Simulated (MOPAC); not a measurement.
# MNDO run of CH6OSeSi (SMILES CO[SiH2][SeH])

What is the vertical ionisation energy of CH6OSeSi at MNDO? 

Program for the calculation: MOPAC 23.2.5.

14 further runs of the same task are left out: 1 that didn't finish, 13 set aside as unsound or not needed.

### Step 1. Starting point

The species is CH6OSeSi (10 atoms), meant as a singlet with charge 0. SMILES: `CO[SiH2][SeH]`. Geometry: optimised at MNDO. This is one conformer, not always the lowest.

Bond lengths: C1–O2 1.372 Å, O2–Si3 1.630 Å, Si3–Se4 2.394 Å, C1–H5 1.117 Å, C1–H6 1.121 Å, C1–H7 1.120 Å, Si3–H8 1.367 Å, Si3–H9 1.367 Å, Se4–H10 1.471 Å. Some angles: C1–O2–Si3 137.3°, O2–Si3–Se4 109.3°, O2–C1–H5 109.3°, O2–C1–H6 111.6°, O2–C1–H7 111.5°, O2–Si3–H8 111.7°, O2–Si3–H9 108.0°, Se4–Si3–H8 104.7°, Se4–Si3–H9 107.7°, Si3–Se4–H10 99.5°.

### Step 2. Vibrational wavenumbers at MNDO

The input, job.mop:

```
force thermo(200,600,200) singlet mndo aux(precision=6) threads=1
frequencies of CH6OSeSi
CO[SiH2][SeH]
C      0.495112 +1     1.222533 +1     0.758463 +1
O      0.373156 +1     0.550144 +1    -0.431321 +1
Si    -0.511965 +1    -0.682107 +1    -1.025844 +1
Se     0.266043 +1    -2.742569 +1    -0.086454 +1
H      1.220085 +1     2.063772 +1     0.635649 +1
H     -0.484905 +1     1.652366 +1     1.091015 +1
H      0.869938 +1     0.551615 +1     1.573550 +1
H     -1.819785 +1    -0.596544 +1    -0.638356 +1
H     -0.305669 +1    -0.737309 +1    -2.376214 +1
H      1.637199 +1    -2.749170 +1    -0.620177 +1
```

Launch:

```console
$ mopac job.mop
```

job.out:

```text
MOPAC v23.2.5
MNDO CALCULATION RESULTS
[...]
           Empirical Formula: C H6 O Si Se  =    10 atoms
      MOLECULAR POINT GROUP   :   C1
[...]
 DIPOLE           X         Y         Z       TOTAL
 POINT-CHG.    -0.459    -1.895     3.551     4.051
 HYBRID        -0.279    -0.563    -0.146     0.645
 SUM           -0.737    -2.458     3.404     4.263
          GRADIENT NORM =   0.02956
[...]
          ZERO POINT ENERGY      43.352 KCAL/MOL
[...]
 FREQUENCY            62.02         C  1 -- O  2         +21.1% (999.0%)      0.0%
[...]
 FREQUENCY            89.21         C  1 -- H  5         +29.9% (696.9%)      4.6%
[...]
 FREQUENCY          2376.69         Si 3 -- H  9         +68.2% ( 82.1%)     99.1%
[...]
 FREQUENCY          3193.41         C  1 -- H  6         +52.7% ( 74.9%)     98.1%
[...]
 FREQUENCY          3211.29         C  1 -- H  5         +45.9% ( 69.8%)     98.7%
[...]
 FREQUENCY          3282.51         C  1 -- H  5         +54.1% ( 71.5%)     98.3%
[...]
   TEMP. (K)   PARTITION FUNCTION   H.O.F.    ENTHALPY  HEAT CAPACITY ENTROPY
                                   KCAL/MOL   CAL/MOLE    CAL/K/MOL  CAL/K/MOL
 298.00  VIB.     0.1128D+03                  2833.9676    16.5570    18.9003
         ROT.     0.2235D+06                   888.2803     2.9808    27.4576
         INT.     0.2521D+08                  3722.2479    19.5378    46.3579
         TRA.     0.1620D+28                  1480.4672     4.9680    40.7421
         TOT.                      -78.679    5202.7151    24.5058    87.1001
 200.00  VIB.     0.2166D+02                  1408.0534    12.5078    13.1516
         ROT.     0.1229D+06                   596.1613     2.9808    26.2689
[...]
           FORCE CONSTANT IN CARTESIAN COORDINATES (Millidynes/A)
    ATOM   CHEMICAL       X               Y               Z
   NUMBER   SYMBOL  FORCE CONSTANT  FORCE CONSTANT  FORCE CONSTANT
      1       C       11.581900        8.919027        8.666852
      2       O       13.115105        3.315328        1.100543
      3      Si        6.687660        5.861709        3.252755
      4      Se        0.251138        2.280208        1.923419
      5       H        1.586091        5.257748        0.701078
      6       H        1.693768        2.004872        3.735060
      7       H        1.693536        1.514951        4.228708
      8       H        0.465499        2.027907        1.417572
      9       H        2.572570        1.015101        0.335878
     10       H        0.134774        1.610889        0.782924
[...]
 * JOB ENDED NORMALLY *
[...]
```

It took 0.16 s on 1 thread of Intel Xeon Platinum 8488C (Sapphire Rapids), shared host.

### Step 3. The doublet cation: the energy at MNDO

The input, run.mop:

```
MNDO DOUBLET CHARGE=1 DISP 1SCF AUX(PRECISION=9) THREADS=1


C      0.495112 +1     1.222533 +1     0.758463 +1
O      0.373156 +1     0.550144 +1    -0.431321 +1
Si    -0.511965 +1    -0.682107 +1    -1.025844 +1
Se     0.266043 +1    -2.742569 +1    -0.086454 +1
H      1.220085 +1     2.063772 +1     0.635649 +1
H     -0.484905 +1     1.652366 +1     1.091015 +1
H      0.869938 +1     0.551615 +1     1.573550 +1
H     -1.819785 +1    -0.596544 +1    -0.638356 +1
H     -0.305669 +1    -0.737309 +1    -2.376214 +1
H      1.637199 +1    -2.749170 +1    -0.620177 +1
```

Launch:

```console
$ mopac run.mop
```

run.out:

```text
MOPAC v23.2.5
MNDO CALCULATION RESULTS
[...]
           Empirical Formula: C H6 O Si Se  =    10 atoms
      MOLECULAR POINT GROUP   :   C1
[...]
     SCF FIELD WAS ACHIEVED
[...]
                              SUM =        132.24961 KCAL/MOL = FINAL HEAT OF FORMATION
          TOTAL ENERGY            =       -782.57932 EV
          ELECTRONIC ENERGY       =      -2314.50905 EV
          CORE-CORE REPULSION     =       1531.92973 EV
          COSMO AREA              =        135.71 SQUARE ANGSTROMS
          COSMO VOLUME            =        127.34 CUBIC ANGSTROMS
          IONIZATION POTENTIAL    =         15.280854 EV
          ALPHA SOMO LUMO (EV)    =        -15.588 -6.174
          BETA  SOMO LUMO (EV)    =        -15.281 -8.917
          NO. OF ALPHA ELECTRONS  =         13
          NO. OF BETA  ELECTRONS  =         12
          MOLECULAR WEIGHT        =        141.1033         POINT GROUP:  C1
[...]
                             CARTESIAN COORDINATES
   1    C        0.495112000     1.222533000     0.758463000
   2    O        0.373156000     0.550144000    -0.431321000
   3   Si       -0.511965000    -0.682107000    -1.025844000
   4   Se        0.266043000    -2.742569000    -0.086454000
   5    H        1.220085000     2.063772000     0.635649000
   6    H       -0.484905000     1.652366000     1.091015000
   7    H        0.869938000     0.551615000     1.573550000
   8    H       -1.819785000    -0.596544000    -0.638356000
   9    H       -0.305669000    -0.737309000    -2.376214000
  10    H        1.637199000    -2.749170000    -0.620177000
           Empirical Formula: C H6 O Si Se  =    10 atoms
[...]
              NET ATOMIC CHARGES AND DIPOLE CONTRIBUTIONS
  ATOM NO.   TYPE          CHARGE      No. of ELECS.   s-Pop       p-Pop
    1          C           0.249292        3.7507     1.21779     2.53292
    2          O          -0.648491        6.6485     1.77890     4.86959
    3         Si           1.574358        2.4256     1.00511     1.42053
    4         Se           0.391469        5.6085     1.93950     3.66903
    5          H           0.045321        0.9547     0.95468
    6          H          -0.000593        1.0006     1.00059
    7          H          -0.022463        1.0225     1.02246
    8          H          -0.302651        1.3027     1.30265
    9          H          -0.287202        1.2872     1.28720
   10          H           0.000962        0.9990     0.99904
 DIPOLE           X         Y         Z       TOTAL
 POINT-CHG.    -1.363    -1.090    -0.350     1.780
 HYBRID         0.575     0.508    -0.053     0.769
 SUM           -0.788    -0.582    -0.404     1.059
[...]
                    (S**2)  =    0.762526
[...]
 * JOB ENDED NORMALLY *
[...]
```

Wall time 0.04 s (1 thread of Intel Xeon Platinum 8488C (Sapphire Rapids), shared host).

### Step 4. Results

Level: MNDO.

```
                                          quantity           value
                    run 2, MNDO: heat of formation  -78.7 kcal/mol
           run 2, MNDO: lowest harmonic wavenumber         62 cm⁻¹
          run 2, MNDO: highest harmonic wavenumber       3283 cm⁻¹
                    run 2, MNDO: zero-point energy    181.4 kJ/mol
                      doublet cation: total energy    -28.75926 Eh
        doublet cation: HOMO energy (over α and β)       -15.28 eV
        doublet cation: LUMO energy (over α and β)        -8.92 eV
                 doublet cation: heat of formation  132.2 kcal/mol
                              doublet cation: ⟨S²⟩           0.763
vertical ionisation energy (to the doublet cation)        9.147 eV
```

The vertical ionisation energy comes to 9.15 eV (211 kcal/mol). All 24 modes (run 2, MNDO) are real, so the shape is a minimum at this level.
